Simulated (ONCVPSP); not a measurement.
**Pseudopotential generation for As: ONCV, PBE**

Task: generate the file, and judge it by its errors in other configurations, its logarithmic derivatives, its ghosts and its cutoff.

The numbers are computed with ONCVPSP 4.0.1 (PBE, scalar-relativistic, spin-unpolarised reference atom).

**1. The design**

Typed settings, in words:

- element: arsenic (As, Z = 33)
- type: optimised norm-conserving Vanderbilt (ONCV)
- frozen core: [Ar]
- valence charge: 15
- reference configuration: 3d10 4s1.75 4p3.25
- partial waves: 4s: rc 1.45 bohr, ncon 4, nbas 8, qcut 3.6 1/bohr, 2 projectors, debl 3 Ha; 4p: rc 1.75 bohr, ncon 4, nbas 7, qcut 3.7 1/bohr, 3 projectors, debl 1.4 Ha; 3d: rc 0.60 bohr, ncon 4, nbas 7, qcut 15.5 1/bohr, 2 projectors, debl 0.4 Ha
- local potential: polynomial inside 0.60 bohr (lpopt 1, dvloc0 -1 Ha)
- core correction: polynomial model core, fcfact 0.45

An earlier all-electron run gives the scale for the radii.

All-electron outer shells of the reference configuration (PBE, scalar-relativistic, ld1.x):

```json
{"shell": "3s", "level (eV)": "-190.74", "outermost node (bohr)": "0.25", "outermost maximum (bohr)": "0.52"}
{"shell": "3p", "level (eV)": "-134.11", "outermost node (bohr)": "0.22", "outermost maximum (bohr)": "0.52"}
{"shell": "3d", "level (eV)": "-41.07", "outermost node (bohr)": "–", "outermost maximum (bohr)": "0.47"}
{"shell": "4s", "level (eV)": "-14.72", "outermost node (bohr)": "0.73", "outermost maximum (bohr)": "1.61"}
{"shell": "4p", "level (eV)": "-5.36", "outermost node (bohr)": "0.78", "outermost maximum (bohr)": "1.97"}
```

**2. The generation run**

File As.dat:

```
# ATOM AND REFERENCE CONFIGURATION
# atsym  z   nc   nv     iexc    psfile
  As 33.00    5    3        4      upf
#
#   n    l    f
    1    0    2.00
    2    0    2.00
    2    1    6.00
    3    0    2.00
    3    1    6.00
    3    2   10.00
    4    0    1.75
    4    1    3.25
#
# PSEUDOPOTENTIAL AND OPTIMIZATION
# lmax
    2
#
#   l,   rc,      ep,       ncon, nbas, qcut
    0    1.45    0.00    4    8    3.60
    1    1.75    0.00    4    7    3.70
    2    0.60    0.00    4    7   15.50
#
# LOCAL POTENTIAL
# lloc, lpopt,  rc(5),   dvloc0
    4    1    0.60   -1.00
#
# VANDERBILT-KLEINMAN-BYLANDER PROJECTORs
# l, nproj, debl
    0    2    3.00
    1    3    1.40
    2    2    0.40
#
# MODEL CORE CHARGE
# icmod, fcfact, rcfact
    1    0.45    0.00
#
# LOG DERIVATIVE ANALYSIS
# epsh1, epsh2, depsh
   -3.00    5.00    0.02
#
# OUTPUT GRID
# rlmax, drl
    6.00    0.01
#
# TEST CONFIGURATIONS
# ncnf
    4
# nvcnf
#   n    l    f
    3
    3    2   10.00
    4    0    2.00
    4    1    3.00
#
    3
    3    2   10.00
    4    0    2.00
    4    1    2.00
#
    3
    3    2   10.00
    4    0    2.00
    4    1    1.00
#
    3
    3    2   10.00
    4    0    0.00
    4    1    5.00
#
```

The run is started by

```sh
oncvpsp.x < As.dat > As.out
```

Output in As.out (without the consistency checks and plot data):

```text
ONCVPSP  (Optimized Norm-Conservinng Vanderbilt PSeudopotential)
scalar-relativistic version 4.0.1

#   n    l    f        energy (Ha)
    1    0    2.00    -4.3070096E+02
    2    0    2.00    -5.4653071E+01
    2    1    6.00    -4.7923982E+01
    3    0    2.00    -7.0095849E+00
    3    1    6.00    -4.9284758E+00
    3    2   10.00    -1.5092215E+00
    4    0    1.75    -5.4098465E-01
    4    1    3.25    -1.9701056E-01

Reference configufation results
  iterations    23
  all-electron total energy (Ha)   -2.26072080D+03

Begin loop to  construct optimized pseudo wave functions
and semi-local pseudopoentials for all angular momenta

   Wellstate for l =  0  n =  6
     eigenvalue =   2.4590
     asymptotic potential =   2.9590
     half-point radius =  3.4021

Calculating optimized projector #   1

 for l=   0

    Fraction of norm inside rc  0.262220
    Optimizing pswf for qcut=   3.59 a_B^-1,  ecut=   6.46 Ha
    Residual kinetic energy error=  1.09D-02 Ha

    Energy error per electron        Cutoff
         Ha          eV             Ha
         0.01000     0.27211        6.60
         0.00100     0.02721       23.55
         0.00010     0.00272       69.23
         0.00001     0.00027       81.95

Calculating optimized projector #   2

 for l=   0

    Fraction of norm inside rc  0.090485
    Optimizing pswf for qcut=   3.59 a_B^-1,  ecut=   6.46 Ha
    Residual kinetic energy error=  6.05D-02 Ha

    Energy error per electron        Cutoff
         Ha          eV             Ha
         0.01000     0.27211       12.62
         0.00100     0.02721       71.00
         0.00010     0.00272      111.65
         0.00001     0.00027      145.07

   Wellstate for l =  1  n =  5
     eigenvalue =   1.2030
     asymptotic potential =   1.7030
     half-point radius =  3.2828

   Wellstate for l =  1  n =  6
     eigenvalue =   2.6030
     asymptotic potential =   3.1030
     half-point radius =  3.5941

Calculating optimized projector #   1

 for l=   1

    Fraction of norm inside rc  0.237559
    Optimizing pswf for qcut=   3.70 a_B^-1,  ecut=   6.85 Ha
    Residual kinetic energy error=  1.93D-03 Ha

    Energy error per electron        Cutoff
         Ha          eV             Ha
         0.01000     0.27211        2.48
         0.00100     0.02721        8.71
         0.00010     0.00272       37.05
         0.00001     0.00027       46.33

Calculating optimized projector #   2

 for l=   1

    Fraction of norm inside rc  0.216202
    Optimizing pswf for qcut=   3.70 a_B^-1,  ecut=   6.85 Ha
    Residual kinetic energy error=  7.52D-03 Ha

    Energy error per electron        Cutoff
         Ha          eV             Ha
         0.01000     0.27211        6.10
         0.00100     0.02721       23.49
         0.00010     0.00272       62.10
         0.00001     0.00027       71.73

Calculating optimized projector #   3

 for l=   1

    Fraction of norm inside rc  0.115911
    Optimizing pswf for qcut=   3.70 a_B^-1,  ecut=   6.85 Ha
    Residual kinetic energy error=  2.14D-02 Ha

    Energy error per electron        Cutoff
         Ha          eV             Ha
         0.01000     0.27211        8.88
         0.00100     0.02721       24.66
         0.00010     0.00272       46.31
         0.00001     0.00027       76.23

WARNING wellstate: negative energy specified for n= 4 l=  2
WARNING scattering state with energy  0.25000000
WARNING will be used for the first projector

   Wellstate for l =  2  n =  4
     eigenvalue =   0.2500
     asymptotic potential =   0.7500
     half-point radius =  6.2776

Calculating optimized projector #   1

 for l=   2

    Fraction of norm inside rc  0.492887
    Optimizing pswf for qcut=  15.47 a_B^-1,  ecut= 119.70 Ha
    Residual kinetic energy error=  1.00D-01 Ha

    Energy error per electron        Cutoff
         Ha          eV             Ha
         0.01000     0.27211      394.20
         0.00100     0.02721      485.48
         0.00010     0.00272      651.42

Calculating optimized projector #   2

 for l=   2

    Fraction of norm inside rc  0.012676
    Optimizing pswf for qcut=  15.47 a_B^-1,  ecut= 119.70 Ha
    Residual kinetic energy error=  3.06D-03 Ha

    Energy error per electron        Cutoff
         Ha          eV             Ha
         0.01000     0.27211       99.28
         0.00100     0.02721      138.69
         0.00010     0.00272      546.58
         0.00001     0.00027      668.99

Construct Vanderbilt / Kleinmman-Bylander projectors

B matrix Hermiticity error, ll=   0
   1   2   -2.0354E-04

  Orthonormal projector coefficients  1.8695E+01  2.2947E+00

B matrix Hermiticity error, ll=   1
   1   2    8.3242E-05
   1   3   -1.4883E-04
   2   3    9.2731E-05

  Orthonormal projector coefficients -6.9508E+01  9.4185E+00  7.0772E-01

B matrix Hermiticity error, ll=   2
   1   2    1.5926E-04

  Orthonormal projector coefficients -2.6744E+02 -2.0602E+01

Model core correction analysis
  based on d2Exc/dn_idn_j

d2excae - all-electron derivatives

   -3.597194D-02   -5.387460D-03   -2.466595D-03
   -5.822142D-03   -1.633786D-02   -8.031671D-03
   -2.847844D-03   -9.199424D-03   -4.673474D-03

d2excps - pseudofunction derivatives with no core correction

   -5.815202D-02   -5.858800D-03   -2.466024D-03
   -6.298924D-03   -1.770022D-02   -8.693524D-03
   -2.852207D-03   -9.877273D-03   -4.981938D-03

rms 2nd derivative error    7.418101E-03

Polynomial model core charge

d2excps - pseudofunction derivatives with core correction

   -4.346248D-02   -5.007843D-03   -2.143445D-03
   -5.442372D-03   -1.633235D-02   -8.077143D-03
   -2.524575D-03   -9.244864D-03   -4.688024D-03

rms 2nd derivative error    2.507984E-03

Pseudoatom total energy -111.917382

Diagnostic tests using Vanderbilt-Kleinman-Bylander pseudopotentials
  1 or more projectors used as specified by nproj input data

   l    rcore       rmatch      e in        delta e   norm test  slope test

   0   1.4567435   1.5009734  -0.5409847  -0.0000019   1.0000477   1.0000193
   0   1.4567435   1.5009734   2.4590153   0.0000094   1.0002956   1.0002956

   1   1.7535594   1.8068013  -0.1970106   0.0000007   1.0000286   1.0000138
   1   1.7535594   1.8068013   1.2029894   0.0000050   1.0001636   1.0001636
   1   1.7535594   1.8068013   2.6029894   0.0000005   1.0002985   1.0002985

   2   0.6010103   0.6192583  -1.5092215   0.0000834   1.0002829   1.0002500
   2   0.6010103   0.6192583   0.2500000   0.0000142   1.0006168   1.0006168

 Testing for bound ghosts
   n   l    E NL Schr. Eq   E Basis Diag.   E Cutoff

       0                       -6.443304    122.56  WARNING - GHOST(-)
   1   0       -0.540987       -0.528061    122.56

       1                      -34.551582     97.73  WARNING - GHOST(-)
   2   1       -0.197010       -0.179666     97.73

   3   2       -1.509138       -1.442065    712.61

 Testing for highly-localized positive-energy ghosts
       l    <radius>/rc     E Basis Diag.   E Cutoff

       1        0.355372        3.321108     97.73  WARNING - GHOST(+)

       2        0.394917      255.944044    712.61  WARNING - GHOST(+)

Test configuration 0

   n   l     f        eae           eps        diff
   1   0  2.0000 -430.70095601
   2   0  2.0000  -54.65307148
   2   1  6.0000  -47.92398227
   3   0  2.0000   -7.00958490
   3   1  6.0000   -4.92847583
   3   2 10.0000   -1.50922145   -1.50913803    8.34D-05
   4   0  1.7500   -0.54098465   -0.54098654   -1.88D-06
   4   1  3.2500   -0.19701056   -0.19700983    7.29D-07

    Total energies and differences
      AE_ref= -2.26072080D+03  AE_tst= -2.26072080D+03  dif=  0.00D+00
      PS_ref= -1.11917382D+02  PS_tst= -1.11917382D+02  dif= -7.11D-14
      PSP excitation error=  7.11D-14

Test configuration 1

   n   l     f        eae           eps        diff
   1   0  2.0000 -430.68474654
   2   0  2.0000  -54.63741766
   2   1  6.0000  -47.90834793
   3   0  2.0000   -6.99360286
   3   1  6.0000   -4.91255763
   3   2 10.0000   -1.49369658   -1.49361680    7.98D-05
   4   0  2.0000   -0.53265325   -0.53263263    2.06D-05
   4   1  3.0000   -0.19091332   -0.19091662   -3.30D-06

    Total energies and differences
      AE_ref= -2.26072080D+03  AE_tst= -2.26080651D+03  dif= -8.57D-02
      PS_ref= -1.11917382D+02  PS_tst= -1.12003095D+02  dif= -8.57D-02
      PSP excitation error=  4.31D-06

Test configuration 2

   n   l     f        eae           eps        diff
   1   0  2.0000 -431.04793338
   2   0  2.0000  -54.99773572
   2   1  6.0000  -48.26903610
   3   0  2.0000   -7.35274464
   3   1  6.0000   -5.27167127
   3   2 10.0000   -1.85213267   -1.84997487    2.16D-03
   4   0  2.0000   -0.85830378   -0.85829563    8.16D-06
   4   1  2.0000   -0.49022998   -0.49025442   -2.44D-05

    Total energies and differences
      AE_ref= -2.26072080D+03  AE_tst= -2.26047028D+03  dif=  2.51D-01
      PS_ref= -1.11917382D+02  PS_tst= -1.11666807D+02  dif=  2.51D-01
      PSP excitation error= -5.53D-05

Test configuration 3

   n   l     f        eae           eps        diff
   1   0  2.0000 -431.48242963
   2   0  2.0000  -55.42607330
   2   1  6.0000  -48.69813149
   3   0  2.0000   -7.77848885
   3   1  6.0000   -5.69728781
   3   2 10.0000   -2.27619489   -2.27028961    5.91D-03
   4   0  2.0000   -1.22918273   -1.22926551   -8.28D-05
   4   1  1.0000   -0.83306953   -0.83316995   -1.00D-04

    Total energies and differences
      AE_ref= -2.26072080D+03  AE_tst= -2.25981179D+03  dif=  9.09D-01
      PS_ref= -1.11917382D+02  PS_tst= -1.11008168D+02  dif=  9.09D-01
      PSP excitation error= -2.06D-04

Test configuration 4

   n   l     f        eae           eps        diff
   1   0  2.0000 -430.80800540
   2   0  2.0000  -54.75646416
   2   1  6.0000  -48.02717547
   3   0  2.0000   -7.11544372
   3   1  6.0000   -5.03385765
   3   2 10.0000   -1.61183053   -1.61199101   -1.60D-04
   4   1  5.0000   -0.23642924   -0.23640693    2.23D-05

    Total energies and differences
      AE_ref= -2.26072080D+03  AE_tst= -2.26010620D+03  dif=  6.15D-01
      PS_ref= -1.11917382D+02  PS_tst= -1.11302566D+02  dif=  6.15D-01
      PSP excitation error= -2.15D-04
```

Run time: 6.8 s. Hardware: 1 thread of AMD EPYC 7R43, shared host.

The projector energies used in the d channel were -1.509, 0.250 Ha; the program set a typed value aside.

Partial waves on a coarse radial grid (AE all-electron, PS pseudo):

| r (bohr) | 3d AE | 3d PS | 4s AE | 4s PS |
| --- | --- | --- | --- | --- |
| 0.088 | 0.1456 | 0.0541 | 0.1398 | 0.0192 |
| 0.175 | 0.5260 | 0.3184 | 0.1889 | 0.0386 |
| 0.262 | 0.8799 | 0.7614 | -0.0698 | 0.0600 |
| 0.350 | 1.1034 | 1.1766 | -0.2950 | 0.0872 |
| 0.438 | 1.1955 | 1.2771 | -0.3773 | 0.1225 |
| 0.525 | 1.1932 | 1.2014 | -0.3355 | 0.1656 |
| 0.612 | 1.1349 | 1.1346 | -0.2175 | 0.2151 |
| 0.700 | 1.0462 | 1.0459 | -0.0613 | 0.2696 |
| 0.788 | 0.9454 | 0.9451 | 0.1033 | 0.3284 |
| 0.875 | 0.8439 | 0.8436 | 0.2574 | 0.3926 |
| 0.962 | 0.7463 | 0.7461 | 0.3941 | 0.4635 |
| 1.050 | 0.6546 | 0.6545 | 0.5109 | 0.5397 |
| 1.138 | 0.5714 | 0.5712 | 0.6052 | 0.6143 |
| 1.225 | 0.4977 | 0.4975 | 0.6775 | 0.6794 |
| 1.312 | 0.4324 | 0.4323 | 0.7308 | 0.7309 |
| 1.400 | 0.3743 | 0.3742 | 0.7677 | 0.7677 |
| 1.487 | 0.3241 | 0.3240 | 0.7898 | 0.7897 |
| 1.575 | 0.2798 | 0.2797 | 0.7997 | 0.7997 |
| 1.662 | 0.2417 | 0.2417 | 0.7993 | 0.7992 |
| 1.750 | 0.2083 | 0.2083 | 0.7904 | 0.7904 |
| 1.838 | 0.1794 | 0.1794 | 0.7746 | 0.7746 |
| 1.925 | 0.1546 | 0.1546 | 0.7537 | 0.7537 |
| 2.012 | 0.1332 | 0.1332 | 0.7287 | 0.7287 |
| 2.100 | 0.1145 | 0.1145 | 0.7004 | 0.7004 |
| 2.188 | 0.0984 | 0.0984 | 0.6700 | 0.6699 |
| 2.275 | 0.0847 | 0.0847 | 0.6385 | 0.6385 |

Densities times 4π (e/bohr³); a dash where the program caps the true core:

| r (bohr) | pseudo valence | true core | model core |
| --- | --- | --- | --- |
| 0.088 | 3.855 | – | 50.18 |
| 0.262 | 84.57 | 281.6 | 48.04 |
| 0.438 | 85.27 | 78.64 | 39.37 |
| 0.612 | 34.75 | 37.77 | 25.33 |
| 0.788 | 14.94 | 12.96 | 11.76 |
| 0.962 | 6.754 | 3.958 | 3.953 |
| 1.138 | 3.447 | 1.136 | 1.136 |
| 1.312 | 2.114 | 0.3256 | 0.3256 |
| 1.487 | 1.478 | 0.09253 | 0.09253 |
| 1.662 | 1.1 | 0.02646 | 0.02646 |
| 1.838 | 0.8336 | 0.00754 | 0.00754 |
| 2.012 | 0.6358 | 0.002199 | 0.002199 |
| 2.188 | 0.4817 | 0.0006373 | 0.0006373 |

**3. The configuration tests of the same run**

The tests as a table, with energies relative to 3d10 4s1.75 4p3.25.

| valence configuration | charge | ΔE all-electron (eV) | error AE − PS (meV) |
| --- | --- | --- | --- |
| 3d10 4s2 4p3 | 0 | -2.332 | +0.1 |
| 3d10 4s2 4p2 | +1 | 6.817 | -1.5 |
| 3d10 4s2 4p1 | +2 | 24.735 | -5.6 |
| 3d10 4s0 4p5 | 0 | 16.724 | -5.9 |

**4. Logarithmic derivatives**

Taken from the files of the generation run. The phase is arctan(r·R′/R) of the radial function R, unwrapped, with energies in Ha. A pole is an energy at which the radial function vanishes at the test radius. The pseudo phase is shifted by a multiple of π to meet the all-electron one at the reference energy. Levels narrower than the energy grid can be missing from the poles. The last column is the largest difference on the grid between −0.5 and +0.5 Ha.

```tsv
channel	radius (bohr)	reference (Ha)	poles AE	poles PS	window around the reference with phases within 0.05 rad (Ha)	largest difference near zero (rad)
s	1.47	-0.54	3.81	3.79	the whole range	0.000
p	1.77	-0.20	2.42	2.42, 3.32	below 3.3	0.000
d	0.61	-1.51	none	none	the whole range	0.000
```

Phases (rad) along the scan:

| E (Ha) | s AE | s PS | p AE | p PS |
| --- | --- | --- | --- | --- |
| -2.98 | 1.045 | 1.041 | 1.227 | 1.224 |
| -2.54 | 0.945 | 0.941 | 1.176 | 1.174 |
| -2.10 | 0.793 | 0.790 | 1.101 | 1.100 |
| -1.66 | 0.551 | 0.549 | 0.984 | 0.983 |
| -1.22 | 0.170 | 0.169 | 0.771 | 0.770 |
| -0.78 | -0.315 | -0.315 | 0.342 | 0.342 |
| -0.34 | -0.730 | -0.730 | -0.365 | -0.365 |
| 0.10 | -1.001 | -1.001 | -0.919 | -0.919 |
| 0.54 | -1.170 | -1.170 | -1.198 | -1.198 |
| 0.98 | -1.281 | -1.281 | -1.348 | -1.348 |
| 1.42 | -1.359 | -1.359 | -1.441 | -1.441 |
| 1.86 | -1.417 | -1.417 | -1.506 | -1.506 |
| 2.30 | -1.462 | -1.462 | -1.558 | -1.558 |
| 2.74 | -1.499 | -1.499 | -1.604 | -1.604 |
| 3.18 | -1.531 | -1.531 | -1.648 | -1.648 |
| 3.62 | -1.559 | -1.560 | -1.695 | -4.834 |
| 4.06 | -1.585 | -1.587 | -1.752 | -4.889 |
| 4.50 | -1.610 | -1.613 | -1.829 | -4.962 |
| 4.94 | -1.635 | -1.641 | -1.955 | -5.072 |

**5. Convergence and ghost test**

Read off the output, the cutoffs (Ha) at which the residual kinetic energy of the hardest occupied pseudo-wave falls to 1 and 0.1 mHa per electron: 485 Ha and 651 Ha.

The program's own ghost test: GHOST(-) flagged for s at -175.3 eV, p at -940.2 eV; GHOST(+) flagged for p at 90.4 eV, d at 6964.6 eV.

Cutoff (Ha) at which the first wave of each channel reaches a given error (Ha per electron):

| error | s | p | d |
| --- | --- | --- | --- |
| 1.0e-02 | 6.6 | 2.5 | 394.2 |
| 3.2e-03 | 12.5 | 4.8 | 450.8 |
| 1.0e-03 | 23.5 | 8.7 | 485.5 |
| 3.2e-04 | 55.9 | 19.7 | 520.0 |
| 1.0e-04 | 69.2 | 37.0 | 651.4 |
| 3.2e-05 | 76.7 | 42.4 | 781.3 |

**6. Summary of results**

```
                                                quantity                             value
  cutoffs for 1 and 0.1 mHa per electron, occupied waves                 485 Ha and 651 Ha
                                            bound ghosts  s at -175.33 eV, p at -940.20 eV
                                          GHOST(+) flags          p at 90 eV, d at 6965 eV
                            largest test error (AE − PS)        -5.9 meV, for 3d10 4s0 4p5
largest phase difference near zero energy, channels read                         0.000 rad
 rms error of d²Exc/dn², without and with the model core                 7.42 and 2.51 mHa
                 projector energies reset by the program               d: -1.509, 0.250 Ha
```

**Reading.** It has a bound ghost (s, p), a state that the atom doesn't have, and that rules the file out. The worst unpolarised test, 3d10 4s0 4p5, is off by 5.9 meV on 16.7 eV; by total energies transferability rates as good. Atomic tests can pass in spite of a ghost, since they solve only for the levels asked. By its cutoff, 485 Ha for the looser tolerance, it is very hard. At the looser tolerance the 3d wave is the slowest; 4s needs 24 Ha. Near zero energy the phases of the channels with partial waves agree within 0.001 rad. The program also flags highly localised states, GHOST(+) (p, d).
